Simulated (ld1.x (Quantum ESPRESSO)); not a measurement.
**Pseudopotential generation for Co: PAW, PBEsol**

Do these settings give a usable potential? It is generated, then checked for transferability, scattering, ghosts and hardness.

Program: ld1.x (Quantum ESPRESSO) 7.5. Reference atom: PBEsol, scalar-relativistic, spherical and spin-unpolarised. All values are calculated.

### Step 1. Settings

Typed settings, in words:

```json
{
  "element": "cobalt (Co, Z = 27)",
  "type": "PAW",
  "frozen core": "[Ne]",
  "valence charge": "17",
  "reference configuration": "3s2 3p6 3d7 4s1.5 4p0.5",
  "partial waves": "3s (bound): rcut 1.45, rcutus 1.60 bohr; 4s (bound): rcut 1.45, rcutus 1.60 bohr; 3p (bound): rcut 1.15, rcutus 1.25 bohr; 4p (bound): rcut 1.15, rcutus 1.25 bohr; 3d (bound): rcut 1.20, rcutus 1.55 bohr; 3d channel at 3 Ry: rcut 1.20, rcutus 1.55 bohr",
  "local potential": "all-electron potential smoothed inside 1.60 bohr (lloc = -1)",
  "core correction": "Bessel-smoothed model core, default radius (core density twice the valence density)",
  "augmentation charge": "PSQ, inside the norm-conserving radii"
}
```

An earlier all-electron run gives the scale for the radii.

All-electron outer shells of the reference configuration (PBEsol, scalar-relativistic, ld1.x):

| shell | level (eV) | outermost node (bohr) | outermost maximum (bohr) |
| --- | --- | --- | --- |
| 2s | -898.99 | 0.08 | 0.21 |
| 2p | -770.38 | – | 0.17 |
| 3s | -103.11 | 0.31 | 0.66 |
| 3p | -66.48 | 0.28 | 0.68 |
| 3d | -9.17 | – | 0.66 |
| 4s | -6.10 | 0.96 | 2.29 |
| 4p | -1.72 | 1.05 | 3.13 |

### Step 2. Generating the potential

Contents of Co.in:

```
 &input
   title='Co', zed=27., rel=1, dft='PBESOL', iswitch=3,
   config='[Ar] 3d7 4s1.5 4p0.5',
   nld=3, rlderiv=1.75, eminld=-10.0, emaxld=5.0, deld=0.04
 /
 &inputp
   pseudotype=3, lpaw=.true., tm=.true., lloc=-1, rcloc=1.60,
   nlcc=.true., new_core_ps=.true.,
   which_augfun='PSQ', rmatch_augfun_nc=.true.,
   file_pseudopw='Co.UPF', file_wfcaegen='ae.wfc', file_wfcncgen='nc.wfc', file_beta='beta', file_chi='chi', file_wfcusgen='us.wfc'
 /
6
3S  1  0   2.00   0.00  1.45  1.60  0.0
4S  2  0   1.50   0.00  1.45  1.60  0.0
3P  2  1   6.00   0.00  1.15  1.25  0.0
4P  3  1   0.50   0.00  1.15  1.25  0.0
3D  3  2   7.00   0.00  1.20  1.55  0.0
3D  3  2   0.00   3.00  1.20  1.55  0.0
 &test
   configts(1)='3s2 3p6 3d7 4s1.5 4p0.5'
 /
```

The run is started by

```console
$ ld1.x < Co.in > Co.out
```

Output in Co.out (without the banner and most projector matrices):

```text
     Program LD1 v.7.5
     --------------------------- All-electron run ----------------------------

     Co
     scalar relativistic calculation

     atomic number is 27.00
     dft =PBESOL   lsd =0 sic =0 latt =0  beta=0.20 tr2=1.0E-14
     Exchange-correlation= PBESOL
                           (   1   4  10   8   0   0   0)
     mesh =1193 r(mesh) =  99.89935 a.u. xmin = -7.00 dx = 0.01250
     1 Ry =  13.60569312 eV, c = 137.03599908

     n l     nl                  e(Ry)          e(Ha)          e(eV)
     1 0     1S 1( 2.00)      -557.5992      -278.7996     -7586.5239
     2 0     2S 1( 2.00)       -66.0748       -33.0374      -898.9931
     2 1     2P 1( 6.00)       -56.6216       -28.3108      -770.3755
     3 0     3S 1( 2.00)        -7.5781        -3.7891      -103.1058
     3 1     3P 1( 6.00)        -4.8863        -2.4431       -66.4815
     3 2     3D 1( 7.00)        -0.6741        -0.3371        -9.1720
     4 0     4S 1( 1.50)        -0.4485        -0.2242        -6.1017
     4 1     4P 1( 0.50)        -0.1261        -0.0630        -1.7150

     final scf error:  5.8E-15 reached in  29 iterations

     Etot =   -2783.646970 Ry,   -1391.823485 Ha,  -37873.446435 eV

     Ekin =    2819.271096 Ry,    1409.635548 Ha,   38358.137366 eV
     Encl =   -6669.485464 Ry,   -3334.742732 Ha,  -90742.972505 eV
     Eh   =    1182.591601 Ry,     591.295800 Ha,   16089.978411 eV
     Exc  =    -116.024203 Ry,     -58.012102 Ha,   -1578.589707 eV

     normalization and overlap integrals

     s(1S/1S) =  1.000000  <r> =   0.0562  <r2> =    0.0043  r(max) =   0.0366
     s(2S/2S) =  1.000000  <r> =   0.2557  <r2> =    0.0772  r(max) =   0.2131
     s(2P/2P) =  1.000000  <r> =   0.2251  <r2> =    0.0622  r(max) =   0.1723
     s(3S/3S) =  1.000000  <r> =   0.7744  <r2> =    0.6928  r(max) =   0.6648
     s(3P/3P) =  1.000000  <r> =   0.8166  <r2> =    0.7877  r(max) =   0.6816
     s(3D/3D) =  1.000000  <r> =   1.0649  <r2> =    1.5311  r(max) =   0.6648
     s(4S/4S) =  1.000000  <r> =   2.8404  <r2> =    9.3988  r(max) =   2.2914
     s(4P/4P) =  1.000000  <r> =   4.2039  <r2> =   21.3797  r(max) =   3.1320

     ------------------------ End of All-electron run ------------------------

     --------------------- Generating PAW atomic setup --------------------

      Generating local potential from pseudized AE potential:
      Matching radius rcloc =   1.6000

      Local pseudo, rcloc= 1.615 Estimated cut-off energy=     9.48 Ry

      Computing core charge for nlcc:

       r > 0.37 : true rho core
      Core charge pseudized with two Bessel functions
      Integrated core pseudo-charge :   7.22
      Wfc-us  3S rcutus= 1.615  Estimated cut-off energy=    21.87 Ry
      Wfc-us  4S rcutus= 1.615  Estimated cut-off energy=    45.14 Ry
      Wfc-us  3P rcutus= 1.258  Estimated cut-off energy=    52.70 Ry
      Wfc-us  4P rcutus= 1.258  Estimated cut-off energy=    96.20 Ry
      Wfc-us  3D rcutus= 1.536  Estimated cut-off energy=    49.36 Ry
      Wfc-us  3D rcutus= 1.536  Estimated cut-off energy=    41.71 Ry

     Required augmentation: PSQ   radius:    1.600000

     Q pseudized with Bessel functions
     Expected ecutrho=     281.3282 due to l1=  2   l2=  2

     Estimated PAW energy = -373.441055 Ryd

     The PAW screened D coefficients
    -3.84346     1.38535     0.00000     0.00000     0.00000     0.00000
     1.38535     0.37453     0.00000     0.00000     0.00000     0.00000
     0.00000     0.00000    -4.95093    -0.80394     0.00000     0.00000
     0.00000     0.00000    -0.80394    -0.30961     0.00000     0.00000
     0.00000     0.00000     0.00000     0.00000    -1.91070    -0.24881
     0.00000     0.00000     0.00000     0.00000    -0.24881     0.59378

     The PAW descreened D coefficients (US)
    -0.51444    -1.05209     0.00000     0.00000     0.00000     0.00000
    -1.05209    -2.93075     0.00000     0.00000     0.00000     0.00000
     0.00000     0.00000    -2.63194    -0.97008     0.00000     0.00000
     0.00000     0.00000    -0.97008    -0.51233     0.00000     0.00000
     0.00000     0.00000     0.00000     0.00000     2.31573     2.83699
     0.00000     0.00000     0.00000     0.00000     2.83699     2.69518

     ------------------- End of pseudopotential generation -------------------

     [... the all-electron block is printed once more ...]


     Computing logarithmic derivative in   1.75143
     Computing logarithmic derivative in   1.75143
     Computing the partial wave expansion
     R is outside the sphere for l=    0 j= 0.00
     R is outside the sphere for l=    0 j= 0.00
     R is outside the sphere for l=    1 j= 0.00
     R is outside the sphere for l=    1 j= 0.00
     R is outside the sphere for l=    2 j= 0.00
     R is outside the sphere for l=    2 j= 0.00

     ---------------------- Testing the pseudopotential ----------------------

     Co
     scalar relativistic calculation

     atomic number is 27.00   valence charge is 17.00
     dft = SLA  PW   PSX  PSC   lsd =0 sic =0 latt =0  beta=0.20 tr2=1.0E-14
     mesh =1193 r(mesh) =  99.89935 xmin = -7.00 dx = 0.01250

     n l     nl             e AE (Ry)        e PS (Ry)    De AE-PS (Ry)
     1 0     3S   1( 2.00)       -7.57814       -7.57810       -0.00004
     2 1     3P   1( 6.00)       -4.88630       -4.88626       -0.00004
     3 2     3D   1( 7.00)       -0.67413       -0.67410       -0.00003
     2 0     4S   1( 1.50)       -0.44846       -0.44846       -0.00000
     3 1     4P   1( 0.50)       -0.12605       -0.12605       -0.00000

     eps = 9.3E-16  iter =  6

     Etot =   -2783.646970 Ry,   -1391.823485 Ha,  -37873.446435 eV
     Etotps =  -373.441054 Ry,    -186.720527 Ha,   -5080.924384 eV

     Ekin =     327.640245 Ry,     163.820123 Ha,    4457.772629 eV
     Encl =    -835.028067 Ry,    -417.514034 Ha,  -11361.135634 eV
     Ehrt =     249.971078 Ry,     124.985539 Ha,    3401.029777 eV
     Ecxc =    -116.024310 Ry,     -58.012155 Ha,   -1578.591157 eV
     (Ecc =     -37.933257 Ry,     -18.966628 Ha,    -516.108249 eV)

     ---------------------- End of pseudopotential test ----------------------
```

Run time: 2.5 s. Hardware: 1 thread of Neoverse-N1, shared host. This counts the later configuration tests of the new file too.

All-electron and pseudo partial waves u(r) = r·R(r), from the program's wave files:

```tsv
r (bohr)	4s AE	4s PS
0.080	-0.0215	0.2306
0.160	-0.1674	0.4435
0.240	-0.1126	0.6228
0.320	0.0275	0.7560
0.400	0.1599	0.8352
0.480	0.2461	0.8575
0.560	0.2796	0.8253
0.640	0.2682	0.7456
0.720	0.2239	0.6287
0.800	0.1585	0.4871
0.880	0.0811	0.3336
0.960	-0.0011	0.1801
1.040	-0.0835	0.0362
1.120	-0.1627	-0.0917
1.200	-0.2368	-0.2002
1.280	-0.3045	-0.2891
1.360	-0.3653	-0.3608
1.440	-0.4192	-0.4185
1.520	-0.4661	-0.4662
1.600	-0.5065	-0.5065
1.680	-0.5406	-0.5406
1.760	-0.5690	-0.5690
1.840	-0.5921	-0.5921
1.920	-0.6104	-0.6104
2.000	-0.6243	-0.6243
2.080	-0.6343	-0.6343
```

### Step 3. Testing the new file in other configurations

Contents of Co.test.in:

```
 &input
   title='Co', zed=27., rel=1, dft='PBESOL', iswitch=2,
   config='[Ar] 3d7 4s1.5 4p0.5'
 /
 &test
   file_pseudo='Co.UPF', nconf=8,
   configts(1)='3s2 3p6 3d7 4s1.5 4p0.5',
   configts(2)='3s2 3p6 3d7 4s2 4p0',
   configts(3)='3s2 3p6 3d7 4s1 4p0',
   configts(4)='3s2 3p6 3d7 4s0 4p0',
   configts(5)='3s2 3p6 3d8 4s1 4p0',
   configts(6)='3s2 3p6 3d6 4s2 4p1',
   configts(7)='3s2 3p6 3d7 4s0 4p1',
   configts(8)='3s2 3p6 3d8 4s0 4p0'
 /
```

The run is started by

```console
$ ld1.x < Co.test.in > Co.test.out
```

Co.test.out, the pseudopotential blocks, each with the warnings that came before it:

```text
     ---------------------- Testing the pseudopotential ----------------------

     Co
     scalar relativistic calculation

     atomic number is 27.00   valence charge is 17.00
     dft =SLA  PW   PSX  PSC   lsd =0 sic =0 latt =0  beta=0.20 tr2=1.0E-14
     mesh =1193 r(mesh) =  99.89935 xmin = -7.00 dx = 0.01250

     n l     nl             e AE (Ry)        e PS (Ry)    De AE-PS (Ry)
     1 0     3S   1( 2.00)       -7.57814       -7.57810       -0.00004
     2 1     3P   1( 6.00)       -4.88630       -4.88626       -0.00004
     3 2     3D   1( 7.00)       -0.67413       -0.67410       -0.00003
     2 0     4S   1( 1.50)       -0.44846       -0.44846       -0.00000
     3 1     4P   1( 0.50)       -0.12605       -0.12605       -0.00000

     eps = 9.2E-16  iter =  6

     Etot =   -2783.646970 Ry,   -1391.823485 Ha,  -37873.446435 eV
     Etotps =  -373.441054 Ry,    -186.720527 Ha,   -5080.924384 eV

     Ekin =     327.640245 Ry,     163.820123 Ha,    4457.772629 eV
     Encl =    -835.028067 Ry,    -417.514034 Ha,  -11361.135634 eV
     Ehrt =     249.971078 Ry,     124.985539 Ha,    3401.029777 eV
     Ecxc =    -116.024310 Ry,     -58.012155 Ha,   -1578.591157 eV
     (Ecc =     -37.933257 Ry,     -18.966628 Ha,    -516.108249 eV)

     ---------------------- End of pseudopotential test ----------------------

     ---------------------- Testing the pseudopotential ----------------------

     Co
     [...]
     n l     nl             e AE (Ry)        e PS (Ry)    De AE-PS (Ry)
     1 0     3S   1( 2.00)       -7.50696       -7.50766        0.00070
     2 1     3P   1( 6.00)       -4.81492       -4.81533        0.00041
     3 2     3D   1( 7.00)       -0.60486       -0.60514        0.00028
     2 0     4S   1( 2.00)       -0.40343       -0.40356        0.00013
     3 1     4P   1( 0.00)       -0.09167       -0.09163       -0.00004

     eps = 4.4E-15  iter = 14

     Etot =   -2783.805460 Ry,   -1391.902730 Ha,  -37875.602796 eV
     Etotps =  -373.599601 Ry,    -186.799800 Ha,   -5083.081516 eV
     dEtot_ae =      -0.158490 Ry
     dEtot_ps =      -0.158546 Ry,   Delta E=       0.000057 Ry

     [...]
     ---------------------- End of pseudopotential test ----------------------

     ---------------------- Testing the pseudopotential ----------------------

     Co
     [...]
     n l     nl             e AE (Ry)        e PS (Ry)    De AE-PS (Ry)
     1 0     3S   1( 2.00)       -8.15564       -8.15479       -0.00084
     2 1     3P   1( 6.00)       -5.46461       -5.46400       -0.00061
     3 2     3D   1( 7.00)       -1.24860       -1.24811       -0.00049
     2 0     4S   1( 1.00)       -0.93769       -0.93755       -0.00014
     3 1     4P   1( 0.00)       -0.54515       -0.54512       -0.00003

     eps = 4.3E-15  iter = 11

     Etot =   -2783.140642 Ry,   -1391.570321 Ha,  -37866.557492 eV
     Etotps =  -372.934717 Ry,    -186.467359 Ha,   -5074.035320 eV
     dEtot_ae =       0.506328 Ry
     dEtot_ps =       0.506337 Ry,   Delta E=      -0.000009 Ry

     [...]
     ---------------------- End of pseudopotential test ----------------------

     Warning: n=2, l=1 expected 0 nodes, found 1
     ---------------------- Testing the pseudopotential ----------------------

     Co
     [...]
     n l     nl             e AE (Ry)        e PS (Ry)    De AE-PS (Ry)
     1 0     3S   1( 2.00)       -8.90546       -8.90549        0.00003
     2 1     3P   1( 6.00)       -6.21507       -6.21529        0.00021
     3 2     3D   1( 7.00)       -1.98701       -1.98717        0.00016
     2 0     4S   1( 0.00)       -1.52376       -1.52477        0.00101
     3 1     4P   1( 0.00)       -1.06215       -1.06236        0.00022

     eps = 1.2E-15  iter =  9

     Etot =   -2781.913433 Ry,   -1390.956717 Ha,  -37849.860468 eV
     Etotps =  -371.707251 Ry,    -185.853626 Ha,   -5057.334791 eV
     dEtot_ae =       1.733537 Ry
     dEtot_ps =       1.733803 Ry,   Delta E=      -0.000266 Ry

     [...]
     ---------------------- End of pseudopotential test ----------------------

     ---------------------- Testing the pseudopotential ----------------------

     Co
     [...]
     n l     nl             e AE (Ry)        e PS (Ry)    De AE-PS (Ry)
     1 0     3S   1( 2.00)       -7.15404       -7.15491        0.00086
     2 1     3P   1( 6.00)       -4.47189       -4.47263        0.00074
     3 2     3D   1( 8.00)       -0.31287       -0.31328        0.00041
     2 0     4S   1( 1.00)       -0.32176       -0.32200        0.00025
     3 1     4P   1( 0.00)       -0.05572       -0.05571       -0.00000

     eps = 3.7E-15  iter = 13

     Etot =   -2783.894692 Ry,   -1391.947346 Ha,  -37876.816865 eV
     Etotps =  -373.689045 Ry,    -186.844522 Ha,   -5084.298465 eV
     dEtot_ae =      -0.247722 Ry
     dEtot_ps =      -0.247990 Ry,   Delta E=       0.000268 Ry

     [...]
     ---------------------- End of pseudopotential test ----------------------

     ---------------------- Testing the pseudopotential ----------------------

     Co
     [...]
     n l     nl             e AE (Ry)        e PS (Ry)    De AE-PS (Ry)
     1 0     3S   1( 2.00)       -8.09033       -8.08192       -0.00841  !
     2 1     3P   1( 6.00)       -5.38428       -5.37736       -0.00692  !
     3 2     3D   1( 6.00)       -1.11590       -1.11024       -0.00566  !
     2 0     4S   1( 2.00)       -0.57290       -0.57190       -0.00100
     3 1     4P   1( 1.00)       -0.19249       -0.19225       -0.00024

     eps = 3.2E-15  iter = 16

     Etot =   -2783.093167 Ry,   -1391.546584 Ha,  -37865.911564 eV
     Etotps =  -372.889122 Ry,    -186.444561 Ha,   -5073.414965 eV
     dEtot_ae =       0.553803 Ry
     dEtot_ps =       0.551932 Ry,   Delta E=       0.001871 Ry

     [...]
     ---------------------- End of pseudopotential test ----------------------

     ---------------------- Testing the pseudopotential ----------------------

     Co
     [...]
     n l     nl             e AE (Ry)        e PS (Ry)    De AE-PS (Ry)
     1 0     3S   1( 2.00)       -8.27097       -8.27082       -0.00015
     2 1     3P   1( 6.00)       -5.57996       -5.58004        0.00007
     3 2     3D   1( 7.00)       -1.35859       -1.35868        0.00009
     2 0     4S   1( 0.00)       -1.00557       -1.00596        0.00039
     3 1     4P   1( 1.00)       -0.60535       -0.60542        0.00007

     eps = 4.5E-15  iter = 14

     Etot =   -2782.744195 Ry,   -1391.372098 Ha,  -37861.163558 eV
     Etotps =  -372.538232 Ry,    -186.269116 Ha,   -5068.640865 eV
     dEtot_ae =       0.902775 Ry
     dEtot_ps =       0.902822 Ry,   Delta E=      -0.000047 Ry

     [...]
     ---------------------- End of pseudopotential test ----------------------

     ---------------------- Testing the pseudopotential ----------------------

     Co
     [...]
     n l     nl             e AE (Ry)        e PS (Ry)    De AE-PS (Ry)
     1 0     3S   1( 2.00)       -7.73979       -7.73991        0.00012
     2 1     3P   1( 6.00)       -5.06032       -5.06070        0.00038
     3 2     3D   1( 8.00)       -0.89828       -0.89854        0.00026
     2 0     4S   1( 0.00)       -0.81196       -0.81193       -0.00002
     3 1     4P   1( 0.00)       -0.45747       -0.45754        0.00007

     eps = 1.9E-15  iter = 13

     Etot =   -2783.333427 Ry,   -1391.666714 Ha,  -37869.180467 eV
     Etotps =  -373.127572 Ry,    -186.563786 Ha,   -5076.659247 eV
     dEtot_ae =       0.313543 Ry
     dEtot_ps =       0.313482 Ry,   Delta E=       0.000061 Ry

     [...]
     ---------------------- End of pseudopotential test ----------------------
```

Excitation and ionisation energies from 3s2 3p6 3d7 4s1.5 4p0.5, with the error of the potential. A star marks tests that logged a warning.

```tsv
valence configuration	charge	ΔE all-electron (eV)	error AE − PS (meV)
3s2 3p6 3d7 4s2 4p0	0	-2.156	+0.8
3s2 3p6 3d7 4s1 4p0	+1	6.889	-0.1
3s2 3p6 3d7 4s0 4p0 *	+2	23.586	-3.6
3s2 3p6 3d8 4s1 4p0	0	-3.370	+3.6
3s2 3p6 3d6 4s2 4p1	0	7.535	+25
3s2 3p6 3d7 4s0 4p1	+1	12.283	-0.6
3s2 3p6 3d8 4s0 4p0	+1	4.266	+0.8
```

### Step 4. Scattering by logarithmic derivatives

Taken from the files of the generation run. The phase is arctan(r·u′/u) with u = r·R, unwrapped, with energies in Ry. A pole is an energy at which the radial function vanishes at the test radius. The pseudo phase is shifted by a multiple of π to meet the all-electron one at the reference energy. Levels narrower than the energy grid can be missing from the poles. The last column is the largest difference on the grid between −1 and +1 Ry.

| channel | radius (bohr) | reference (Ry) | poles AE | poles PS | window around the reference with phases within 0.05 rad (Ry) | largest difference near zero (rad) |
| --- | --- | --- | --- | --- | --- | --- |
| s | 1.75 | -0.45 | -7.42 | -7.42, 4.13 | below 0.6 | 0.068 |
| p | 1.75 | -0.13 | -4.63 | -4.63 | the whole range | 0.000 |
| d | 1.75 | -0.67 | -0.05 | -0.04 | the whole range | 0.001 |

Phases (rad) along the scan:

```tsv
E (Ry)	s AE	s PS	d AE	d PS
-10.00	1.353	1.345	1.391	1.393
-9.52	1.340	1.331	1.387	1.388
-9.04	1.321	1.312	1.382	1.384
-8.56	1.286	1.276	1.377	1.378
-8.08	1.177	1.162	1.371	1.373
-7.60	-1.270	-1.271	1.365	1.366
-7.12	-1.688	-1.693	1.358	1.359
-6.64	-1.746	-1.753	1.350	1.352
-6.16	-1.775	-1.783	1.341	1.343
-5.68	-1.797	-1.805	1.331	1.333
-5.20	-1.817	-1.825	1.320	1.322
-4.72	-1.836	-1.845	1.306	1.308
-4.24	-1.857	-1.866	1.290	1.292
-3.76	-1.880	-1.889	1.270	1.272
-3.28	-1.908	-1.917	1.243	1.246
-2.80	-1.941	-1.949	1.207	1.209
-2.32	-1.981	-1.989	1.151	1.153
-1.84	-2.034	-2.040	1.048	1.051
-1.36	-2.104	-2.108	0.785	0.789
-0.88	-2.203	-2.204	-0.349	-0.348
-0.40	-2.350	-2.350	-1.369	-1.368
0.08	-2.578	-2.584	-1.614	-1.613
0.56	-2.927	-2.966	-1.724	-1.723
1.04	-3.378	-3.479	-1.800	-1.798
1.52	-3.787	-3.931	-1.867	-1.866
2.00	-4.069	-4.223	-1.939	-1.938
2.48	-4.249	-4.404	-2.026	-2.026
2.96	-4.368	-4.525	-2.146	-2.146
3.44	-4.451	-4.613	-2.328	-2.327
3.92	-4.511	-4.684	-2.624	-2.619
4.40	-4.558	-4.746	-3.085	-3.067
4.88	-4.595	-4.804	-3.600	-3.570
```

### Step 5. Cutoff and ghost test in a Bessel basis

A separate test, outside the generator: the pseudo-atom's Hamiltonian at the reference potential is diagonalised in spherical Bessel functions j_l(qr) that vanish at 20 bohr, with q² up to the cutoff.

All-electron valence levels (Ry): 3s -7.5781, 4s -0.4485, 3p -4.8863, 4p -0.1260, 3d -0.6741. The lowest levels of each channel (Ry) by cutoff; the last column sums, over occupied levels, occupation times the distance from the level at 400 Ry. A positive value at high cutoff is not a bound level.

```tsv
cutoff (Ry)	s #1	s #2	p #1	p #2	d #1	f #1	Σ f·Δε (mRy)
8	-7.3639	-0.2776	-2.5226	-0.0459	0.0429	0.0967	19931.0
15	-7.5518	-0.3214	-4.1335	-0.0828	0.0423	0.0967	9801.5
25	-7.5774	-0.3924	-4.7298	-0.1023	-0.4228	0.0967	2800.8
40	-7.5781	-0.4480	-4.8718	-0.1128	-0.6715	0.0967	117.6
50	-7.5782	-0.4484	-4.8845	-0.1183	-0.6738	0.0967	22.1
70	-7.5782	-0.4489	-4.8856	-0.1252	-0.6744	0.0967	6.9
100	-7.5782	-0.4490	-4.8864	-0.1261	-0.6745	0.0967	1.0
110	-7.5782	-0.4490	-4.8864	-0.1262	-0.6745	0.0967	0.9
140	-7.5782	-0.4490	-4.8864	-0.1262	-0.6745	0.0967	0.3
400	-7.5782	-0.4490	-4.8865	-0.1262	-0.6745	0.0967	0.0
```

The sum stays within 10 mRy from 70 Ry and within 1 mRy from 110 Ry. The sum leaves out empty levels, which can need more. Ghost test: no level below the all-electron spectrum of its channel (s, p, d, f tested).

### Step 6. Outcome

```
                                                quantity                             value
               cutoffs for 10 and 1 mRy, occupied levels                  70 Ry and 110 Ry
                                            bound ghosts                        none found
                            largest test error (AE − PS)  +25 meV, for 3s2 3p6 3d6 4s2 4p1
largest phase difference near zero energy, channels read                         0.068 rad
         lowest eigenvalue of the overlap (Bessel basis)                         0.003 (s)
               density cutoff estimated by the generator                            281 Ry
```

In words: The overlap operator is nearly singular (0.003). The worst unpolarised test, 3s2 3p6 3d6 4s2 4p1, is off by 25 meV on 7.5 eV; by total energies transferability rates as fair. By its cutoff, 70 Ry for the looser tolerance, it is of middling hardness. The slowest occupied level is 4p: taken alone it needs 80 Ry to come within 1 mRy, against 60 Ry for 3p. The Bessel-basis test finds no level below the valence levels. Of the channels read, s scatters worst near zero energy, by up to 0.07 rad. All of this concerns the isolated atom, not yet a solid.
